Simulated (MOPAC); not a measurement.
# CH7O2Si2 (SMILES O[SiH]C[SiH2]O): PM7

Aim: the vertical ionisation energy of CH7O2Si2 at PM7, from 2 runs. 

The calculation is run with MOPAC 23.2.5.

9 further runs of the same task are left out: 1 that didn't finish, 8 set aside as unsound or not needed.

### 1 The molecule

The species is CH7O2Si2 (12 atoms), meant as a doublet with charge 0. SMILES: `O[SiH]C[SiH2]O`. Geometry: optimised at PM7. This is one conformer, not always the lowest.

Bond lengths: O1–Si2 1.568 Å, Si2–C3 1.830 Å, C3–Si4 1.877 Å, Si4–O5 1.597 Å, O1–H6 0.960 Å, Si2–H7 1.436 Å, C3–H8 1.135 Å, C3–H9 1.132 Å, Si4–H10 1.460 Å, Si4–H11 1.459 Å, O5–H12 0.952 Å. Some angles: O1–Si2–C3 122.2°, Si2–C3–Si4 119.3°, C3–Si4–O5 109.2°, O1–Si2–H7 114.7°, C3–Si2–H7 123.0°, Si2–O1–H6 129.6°, Si2–C3–H8 109.6°, Si2–C3–H9 108.6°, Si4–C3–H8 105.9°, Si4–C3–H9 107.6°.

### 2 Vibrational wavenumbers at PM7

ch7o2si2.mop reads:

```
PM7 CHARGE=0 FORCE DOUBLET THERMO UHF THREADS=1 AUX(PRECISION=6)
job CH7O2Si2

O      0.382704 1     2.213394 1     1.653533 1
Si     0.147440 1     0.667519 1     1.774151 1
C     -0.556764 1    -0.322367 1     0.405096 1
Si     0.483275 1    -0.647455 1    -1.123734 1
O     -0.313972 1    -1.626223 1    -2.101598 1
H      0.237169 1     2.797263 1     0.905911 1
H      0.525993 1     0.098645 1     3.036855 1
H     -0.867329 1    -1.342959 1     0.792677 1
H     -1.520636 1     0.165633 1     0.065474 1
H      0.816777 1     0.607919 1    -1.790200 1
H      1.713676 1    -1.358157 1    -0.792346 1
H     -1.067811 1    -1.456430 1    -2.657670 1
```

The run is started by

```sh
$ mopac ch7o2si2.mop
```

ch7o2si2.out:

```text
MOPAC v23.2.5
PM7 CALCULATION RESULTS
[...]
           Empirical Formula: C H7 O2 Si2  =    12 atoms
      MOLECULAR POINT GROUP   :   C1
[...]
 DIPOLE           X         Y         Z       TOTAL
 POINT-CHG.    -0.516     0.468    -0.220     0.730
 HYBRID        -0.277     1.621    -1.028     1.940
 SUM           -0.793     2.089    -1.249     2.559
          GRADIENT NORM =   0.01630
[...]
          ZERO POINT ENERGY      45.727 KCAL/MOL
[...]
 FREQUENCY            40.33         Si 4 -- O  5         +28.1% (899.5%)      0.1%
[...]
 FREQUENCY            58.25         C  3 -- Si 4         +21.6% (703.1%)      1.2%
[...]
 FREQUENCY          2579.75         C  3 -- H  8         +51.2% ( 73.8%)     97.8%
[...]
 FREQUENCY          2646.88         C  3 -- H  9         +51.6% ( 70.6%)     97.3%
[...]
 FREQUENCY          2742.25         O  1 -- H  6         +92.5% ( 96.3%)     98.5%
[...]
 FREQUENCY          2750.32         O  5 -- H 12         +92.4% ( 96.2%)     98.5%
[...]
   TEMP. (K)   PARTITION FUNCTION   H.O.F.    ENTHALPY  HEAT CAPACITY ENTROPY
                                   KCAL/MOL   CAL/MOLE    CAL/K/MOL  CAL/K/MOL
 298.00  VIB.     0.3368D+03                  3656.5353    23.8016    23.8345
         ROT.     0.2310D+06                   888.2803     2.9808    27.5231
         INT.     0.7779D+08                  4544.8156    26.7824    51.3576
         TRA.     0.1074D+28                  1480.4672     4.9680    39.9240
         TOT.                     -149.254    6025.2828    31.7504    91.2816
 200.00  VIB.     0.4334D+02                  1680.1680    16.3911    15.8909
         ROT.     0.1270D+06                   596.1613     2.9808    26.3344
[...]
           FORCE CONSTANT IN CARTESIAN COORDINATES (Millidynes/A)
    ATOM   CHEMICAL       X               Y               Z
   NUMBER   SYMBOL  FORCE CONSTANT  FORCE CONSTANT  FORCE CONSTANT
      1       O        6.246379        2.556754        0.088349
      2      Si        6.918528        5.508787        0.551034
      3       C        5.180017        4.794132        4.450017
      4      Si        5.562260        5.591655        4.864136
      5       O        2.145122        5.287550        1.519161
      6       H        2.472242        2.197494        0.039799
      7       H        0.819093        2.723572        0.052082
      8       H        3.511665        0.694084        0.731608
      9       H        0.842441        1.661273        2.417382
     10       H        2.629696        0.624683        0.431513
[...]
 * JOB ENDED NORMALLY *
[...]
```

Run time: 1.5 s. Hardware: 1 thread of Arm Neoverse N1, shared host.

### 3 The singlet cation: a single-point energy at PM7

job.mop reads:

```
PM7 1SCF DISP CHARGE=1 AUX(PRECISION=9) THREADS=1
energy of CH7O2Si2

O      0.382704 +1     2.213394 +1     1.653533 +1
Si     0.147440 +1     0.667519 +1     1.774151 +1
C     -0.556764 +1    -0.322367 +1     0.405096 +1
Si     0.483275 +1    -0.647455 +1    -1.123734 +1
O     -0.313972 +1    -1.626223 +1    -2.101598 +1
H      0.237169 +1     2.797263 +1     0.905911 +1
H      0.525993 +1     0.098645 +1     3.036855 +1
H     -0.867329 +1    -1.342959 +1     0.792677 +1
H     -1.520636 +1     0.165633 +1     0.065474 +1
H      0.816777 +1     0.607919 +1    -1.790200 +1
H      1.713676 +1    -1.358157 +1    -0.792346 +1
H     -1.067811 +1    -1.456430 +1    -2.657670 +1
```

The run is started by

```sh
$ mopac job.mop
```

job.out (excerpt; [...] marks lines left out):

```text
MOPAC v23.2.5
PM7 CALCULATION RESULTS
[...]
           Empirical Formula: C H7 O2 Si2  =    12 atoms
      MOLECULAR POINT GROUP   :   C1
[...]
     SCF FIELD WAS ACHIEVED
[...]
                              SUM =         36.96961 KCAL/MOL = FINAL HEAT OF FORMATION
          TOTAL ENERGY            =      -1005.20179 EV
          ELECTRONIC ENERGY       =      -3076.13875 EV
          CORE-CORE REPULSION     =       2070.93696 EV
          COSMO AREA              =        145.41 SQUARE ANGSTROMS
          COSMO VOLUME            =        141.93 CUBIC ANGSTROMS
          IONIZATION POTENTIAL    =         15.727803 EV
          HOMO LUMO ENERGIES (EV) =        -15.728 -7.431
          NO. OF FILLED LEVELS    =         15
          MOLECULAR WEIGHT        =        107.2361         POINT GROUP:  C1
[...]
                             CARTESIAN COORDINATES
   1    O        0.382704000     2.213394000     1.653533000
   2   Si        0.147440000     0.667519000     1.774151000
   3    C       -0.556764000    -0.322367000     0.405096000
[...]
              NET ATOMIC CHARGES AND DIPOLE CONTRIBUTIONS
  ATOM NO.   TYPE          CHARGE      No. of ELECS.   s-Pop       p-Pop       d-Pop
    1          O          -0.527485        6.5275     1.69111     4.83638
    2         Si           0.751693        3.2483     0.96159     2.06265     0.22407
    3          C          -0.582326        4.5823     1.05140     3.53093
    4         Si           0.351642        3.6484     0.86270     2.53571     0.24995
    5          O          -0.669020        6.6690     1.68992     4.97910
    6          H           0.426632        0.5734     0.57337
    7          H           0.188224        0.8118     0.81178
    8          H           0.241061        0.7589     0.75894
    9          H           0.231925        0.7681     0.76808
   10          H           0.080577        0.9194     0.91942
   11          H           0.106739        0.8933     0.89326
   12          H           0.400339        0.5997     0.59966
 DIPOLE           X         Y         Z       TOTAL
 POINT-CHG.    -0.186     2.775     4.626     5.398
 HYBRID        -1.574     0.471    -0.482     1.713
 SUM           -1.760     3.246     4.144     5.551
[...]
 * JOB ENDED NORMALLY *
[...]
```

It took 0.04 s on 1 thread of Arm Neoverse N1, shared host.

### 4 Summary of results

At PM7:

| quantity | value |
| --- | --- |
| run 2, PM7: heat of formation | -149.3 kcal/mol |
| run 2, PM7: lowest harmonic wavenumber | 40 cm⁻¹ |
| run 2, PM7: highest harmonic wavenumber | 2750 cm⁻¹ |
| run 2, PM7: zero-point energy | 191.3 kJ/mol |
| singlet cation: total energy | -36.94048 Eh |
| singlet cation: HOMO energy | -15.73 eV |
| singlet cation: LUMO energy | -7.43 eV |
| singlet cation: HOMO–LUMO gap | 8.30 eV |
| singlet cation: dispersion energy | -1.56 kJ/mol |
| singlet cation: heat of formation | 37.0 kcal/mol |
| vertical ionisation energy (to the singlet cation) | 8.075 eV |

What this shows: The vertical ionisation energy comes to 8.08 eV (186 kcal/mol). Only the singlet of the ionised species was computed; a triplet could lie lower. All 30 modes (run 2, PM7) are real, so the shape is a minimum at this level.
